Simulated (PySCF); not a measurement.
# C2H6O2Sm (Sm(OCH3)2+): the cost of one run

Method: PBE0, Sm lcecp-1-SVP with ECP51, O def2-SVP, C def2-SVP, H def2-SVP; scalar-relativistic core potentials, no spin–orbit coupling; program: PySCF 2.14.0.

1 further run of the same task is left out (for a known fault of the program).

### 1 Starting geometry

11 atoms, charge 1, spin multiplicity 1.

Bond lengths: Sm1–O2 2.098 Å, Sm1–O7 2.098 Å, O2–C3 1.410 Å, C3–H4 1.090 Å, C3–H5 1.090 Å, C3–H6 1.090 Å, O7–C8 1.410 Å, C8–H9 1.090 Å, C8–H10 1.090 Å, C8–H11 1.090 Å. Angles: O2–Sm1–O7 131.8°, Sm1–O2–C3 180.0°, O2–C3–H4 109.5°, O2–C3–H5 109.5°, O2–C3–H6 109.5°, H4–C3–H5 109.5°, H4–C3–H6 109.5°, H5–C3–H6 109.5°, Sm1–O7–C8 180.0°, O7–C8–H9 109.5°, O7–C8–H10 109.5°, O7–C8–H11 109.5°, H9–C8–H10 109.5°, H9–C8–H11 109.5°, H10–C8–H11 109.5°.

Geometry (Å):

```
atom     x (Å)     y (Å)    z (Å)
 Sm1   0.00000   0.00000  0.00000
  O2   1.91490   0.00000  0.85700
  C3   3.20190   0.00000  1.43290
  H4   3.95330   0.00000  0.64330
  H5   3.32360   0.89000  2.05030
  H6   3.32360  -0.89000  2.05030
  O7  -1.91490   0.00000  0.85700
  C8  -3.20190   0.00000  1.43290
  H9  -3.95330   0.00000  0.64330
 H10  -3.32360  -0.89000  2.05030
 H11  -3.32360   0.89000  2.05030
```

Formal oxidation states: Sm +3. Each metal's 5 4f electrons lie in its core potential, so multiplicities, spins and levels count the valence alone.

### 2 SCF at the start, singlet

Contents of run.py (the lines that set the calculation):

```python
mol = gto.M(atom='''
Sm     0.00000     0.00000     0.00000
O      1.91490     0.00000     0.85700
C      3.20190     0.00000     1.43290
H      3.95330     0.00000     0.64330
H      3.32360     0.89000     2.05030
H      3.32360    -0.89000     2.05030
O     -1.91490     0.00000     0.85700
C     -3.20190     0.00000     1.43290
H     -3.95330     0.00000     0.64330
H     -3.32360    -0.89000     2.05030
H     -3.32360     0.89000     2.05030''',
    basis={'Sm': 'lcecp-1-SVP', 'O': 'def2-SVP', 'C': 'def2-SVP', 'H': 'def2-SVP'},
    ecp={'Sm': 'lcecp-1-SVP'},
    charge=1, spin=0)
mf = dft.RKS(mol, xc='PBE0')
mf.grids.atom_grid = (50, 194)  # f atoms: unpruned, at least (60, 302)
mf = mf.density_fit()  # fitting sets: Sm AutoAux, O def2-universal-JKFIT, C def2-universal-JKFIT, H def2-universal-JKFIT
mf.conv_tol = 1e-08; mf.max_cycle = 55
mf.kernel(dm0)  # dm0: free metal ions and neutral atoms
```

Started as:

```
OMP_NUM_THREADS=2 python run.py
```

What time and memory should one allow on 2 threads of Intel Xeon Platinum 8259CL at 2.50GHz (Skylake/Cascade Lake), shared host?

About 6.5 s, with a peak of 0.73 GiB.
